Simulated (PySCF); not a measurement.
# Po(47+): dipole response in even-tempered 17s12p8d4f3g

Aim: the static polarisability and the C₆ coefficient of Po(47+), method by method.

Method: unrestricted determinants in a Gaussian basis, no spin-orbit coupling in the energies. Code: PySCF 2.14.0.

**1. The system**

```
Element     : polonium (Z = 84)
Basis       : an even-tempered Gaussian basis (17 s from 5.6 bohr⁻², ratio 2.5; 12 p from 7.3 bohr⁻², ratio 2.5; 8 d from 7.3 bohr⁻², ratio 2.5; 4 f from 30 bohr⁻², ratio 2.7; 3 g from 45 bohr⁻², ratio 2.7)
Hamiltonian : no relativity, point nucleus
State 1     : Po(47+): [Kr] 4d1, 2D determinant
Methods     : PBE0
```

The outer shells:

Po47+ [Kr] 4d1
```
[Kr] core
4d [↑ ][  ][  ][  ][  ]
```

The runs were made by one driver on top of PySCF. The scripts below sum up each run's settings (the driver also hands on starting orbitals that pick excited configurations, and frozen orbitals as a list rather than a count), and the logs come from the driver's own runs. The driver starts from symmetry-adapted Hartree-Fock orbitals, holds the occupation by maximum overlap and uses a logarithmic radial grid for functionals, so a plain start would take other cycles.

The integrals over 148 functions and the set-up took 0.92 s of CPU time.

**2. Po(47+): PBE0**

Level: PBE0.

input.py reads:

```python
from pyscf import gto, scf, dft, mp, cc
mol = gto.M(atom="Po 0 0 0", charge=47, spin=1, symmetry="D2h",
            basis=gto.etbs([(0, 17, 5.6, 2.5), (1, 12, 7.3, 2.5), (2, 8, 7.3, 2.5), (3, 4, 30, 2.7), (4, 3, 45, 2.7)]))
mf = dft.UKS(mol, xc="PBE0")
mf.irrep_nelec = {'Ag': (6, 6), 'B1g': (2, 1), 'B2g': (1, 1), 'B3g': (1, 1), 'B1u': (3, 3), 'B2u': (3, 3), 'B3u': (3, 3)}
mf.kernel()
```

The log of the run:

```text
damping factor = 0
level_shift factor = 0
DIIS = <class 'pyscf.scf.diis.CDIIS'>
diis_start_cycle = 1
diis_space = 10
diis_damp = 0
SCF conv_tol = 1e-09
SCF conv_tol_grad = None
number electrons alpha = 19  beta = 18
XC functionals = PBE0
    C. Adamo and V. Barone.,  J. Chem. Phys. 110, 6158 (1999)
    M. Ernzerhof and G. E. Scuseria.,  J. Chem. Phys. 110, 5029 (1999)
cycle= 1 E= -19141.341925628  delta_E= -0.015  |g|= 0.0427  |ddm|= 0.0783
cycle= 2 E= -19141.3419450519  delta_E= -1.94e-05  |g|= 0.00254  |ddm|= 0.00376
cycle= 3 E= -19141.3419451565  delta_E= -1.05e-07  |g|= 0.000157  |ddm|= 0.000241
cycle= 4 E= -19141.3419451575  delta_E= -1.04e-09  |g|= 1.51e-05  |ddm|= 2.87e-05
cycle= 5 E= -19141.3419451575  delta_E= -7.28e-12  |g|= 1.18e-06  |ddm|= 1.5e-06
converged SCF energy = -19141.3419451575  <S^2> = 0.75018083  2S+1 = 2.0001808
```

It used 90 s of CPU time after the integrals (shared host).

The occupied shells:

| shell | electrons | mean orbital energy (eV) | spread (eV) | rms radius (bohr) |
| --- | --- | --- | --- | --- |
| 1s α | 1 | -85587.3 | 0 | 0.0208 |
| 1s β | 1 | -85587.2 | 0 | 0.0208 |
| 2s α | 1 | -16500.4 | 0 | 0.0818 |
| 2s β | 1 | -16498.5 | 0 | 0.0818 |
| 2p α | 3 | -15990.2 | 1.107 | 0.0702 |
| 2p β | 3 | -15988.5 | 2.889 | 0.0702 |
| 3s α | 1 | -5680.0 | 0 | 0.199 |
| 3s β | 1 | -5679.0 | 0 | 0.199 |
| 3p α | 3 | -5443.1 | 3.346 | 0.190 |
| 3p β | 3 | -5442.1 | 4.428 | 0.190 |
| 3d α | 5 | -5010.3 | 3.174 | 0.166 |
| 3d β | 5 | -5008.7 | 5.076 | 0.166 |
| 4s α | 1 | -2718.3 | 0 | 0.395 |
| 4s β | 1 | -2714.3 | 0 | 0.395 |
| 4p α | 3 | -2611.8 | 0.742 | 0.391 |
| 4p β | 3 | -2607.3 | 5.655 | 0.391 |
| 4d α | 1 | -2430.0 | 0 | 0.375 |

⟨S²⟩ = 0.750, ⟨L²⟩ = 6.00.

The driver then solved the coupled dipole response at imaginary frequencies: mean α = 0.03340 bohr³ (xx, yy, zz: 0.03240, 0.03240, 0.03539), C₆ = 0.008473 au for a like pair.

A non-relativistic calculation at this Z misses sizeable relativistic shifts. Spin-orbit coupling, absent here, splits the open shell strongly.

Radial density 4πr²ρ of Po(47+) at PBE0:

| r (bohr) | density | spin density |
| --- | --- | --- |
| 0.000355 | 0.637 | 0.000 |
| 0.000597 | 1.73 | 0.000 |
| 0.00100 | 4.57 | 0.000 |
| 0.00169 | 11.5 | 0.000 |
| 0.00284 | 26.9 | 0.000 |
| 0.00478 | 55.0 | 0.000 |
| 0.00804 | 90.9 | 0.000 |
| 0.0135 | 109 | 0.001 |
| 0.0227 | 101 | 0.016 |
| 0.0382 | 130 | 0.163 |
| 0.0643 | 145 | 0.888 |
| 0.108 | 124 | 1.521 |
| 0.182 | 108 | -0.012 |
| 0.306 | 41.4 | 3.633 |
| 0.515 | 12.5 | 1.091 |
| 0.866 | 0.0846 | 0.010 |

**3. Polarisabilities and C₆**

Po(47+), in atomic units:

| method | mean α | C₆ (like pair) | S(−4) |
| --- | --- | --- | --- |
| PBE0 | 0.03340 | 0.008473 | 0.0004550 |

α(iu) at PBE0:

| u (hartree) | α(iu) (bohr³) |
| --- | --- |
| 0 | 0.03339 |
| 1.00 | 0.03295 |
| 2.00 | 0.03168 |
| 4.00 | 0.02756 |
| 6.00 | 0.02288 |
| 8.00 | 0.01875 |
| 10.0 | 0.01549 |
| 15.0 | 0.01033 |
| 20.0 | 0.007627 |
| 30.0 | 0.005038 |
| 50.0 | 0.003032 |

**4. What came out**

| quantity | value |
| --- | --- |
| α of Po(47+) | 0.03340 (PBE0) bohr³ |

**Reading.** A single London oscillator with the computed α and C₆ of Po(47+) at PBE0 would have ω = 4 C₆ / (3 α²) = 10.1 hartree. The basis is finite, and no extrapolation was made.
